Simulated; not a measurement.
# ScSb2N3: from a guess to a relaxed structure, part 3 of 4

The task: take a trial cell of ScSb2N3 to zero force and stress.

DFT PBE, scalar-relativistic, plane waves, PAW.

**4. Spin check on a coarse mesh**

File input.yaml:

```yaml
crystal:
  lattice:
    - [5.0072576467, 0.0, 0.0]
    - [-2.5036288233, 4.3364123253, 0.0]
    - [0.0, 0.0, 4.2036113244]
  atoms:
    - { symbol: Sc, position: [0.0, 0.0, 0.5], spin: 1.0 }
    - { symbol: Sb, position: [0.3333333333, 0.6666666667, 0.0] }
    - { symbol: Sb, position: [0.6666666667, 0.3333333333, 0.0] }
    - { symbol: "N", position: [0.0, 0.0, 0.0] }
    - { symbol: "N", position: [0.3333333333, 0.6666666667, 0.5] }
    - { symbol: "N", position: [0.6666666667, 0.3333333333, 0.5] }
basis:
  ecutwfc: 420
kpoints:
  mp_grid: { grid: [6, 6, 4] }
hamiltonian:
  xc: pbe
scf:
  occupations: { method: gaussian, width: 0.1 }
  lower_state_search: "off"
output:
  forces: true
  stress: true
  eigenvalues: true
  populations: true
magnetization:
  spin_polarized: true
```

Started as:

```console
$ dft run input.yaml --threads 1 --pin off --max-ram 2560MiB --backend cpu --events-out ev --progress --plain --runs-dir out
```

Standard output, cut to the lines that bear on the results:

```text
[...]
SCF converged after 17 iterations
Magnetization: 0.0000 μB (28.0000 up, 28.0000 down)
Absolute magnetization: 0.0000 μB (∫|ρ↑−ρ↓|, with the PAW one-centre terms)
Spin contamination: 0.0000 ħ² per cell (⟨S²⟩ above its minimum at these occupations)
[...]
        0.000000       0.000000      -0.321441
  P = ⅓ Tr σ = -0.2512 GPa (-2.512 kbar)
--- Band table (eV; the first three rows and the last of 42) ---
[...]
--- Löwdin populations: 6 sites ---
  site symbol       q [e]    m [muB]
     0     Sc      9.9165     0.0000
     1     Sb     14.0378     0.0000
     2     Sb     14.0378     0.0000
     3      N      5.8411     0.0000
     4      N      5.9169    -0.0000
     5      N      5.9169    -0.0000
  spilling = 0.005945 (of n_electrons = 56.000000)
```

Wall time 18 s (1 thread of Arm Neoverse V1, shared host); peak memory 0.42 GiB.

By site:

| atom | Löwdin electrons |
| --- | --- |
| Sc1 | 9.92 |
| Sb2 | 14.04 |
| Sb3 | 14.04 |
| N4 | 5.84 |
| N5 | 5.92 |
| N6 | 5.92 |

The Löwdin counts miss 0.33 of the 56 electrons, which the atomic orbitals do not span, so they are no charges.

The same cell is solved with trial moments on Sc. The largest site moment that stays is 0.00 μB and the cell's total 0.00 μB. The workflow keeps spin only above 0.25 μB on a site, so the next run goes without spin.

(Continued in part 4 of 4.)
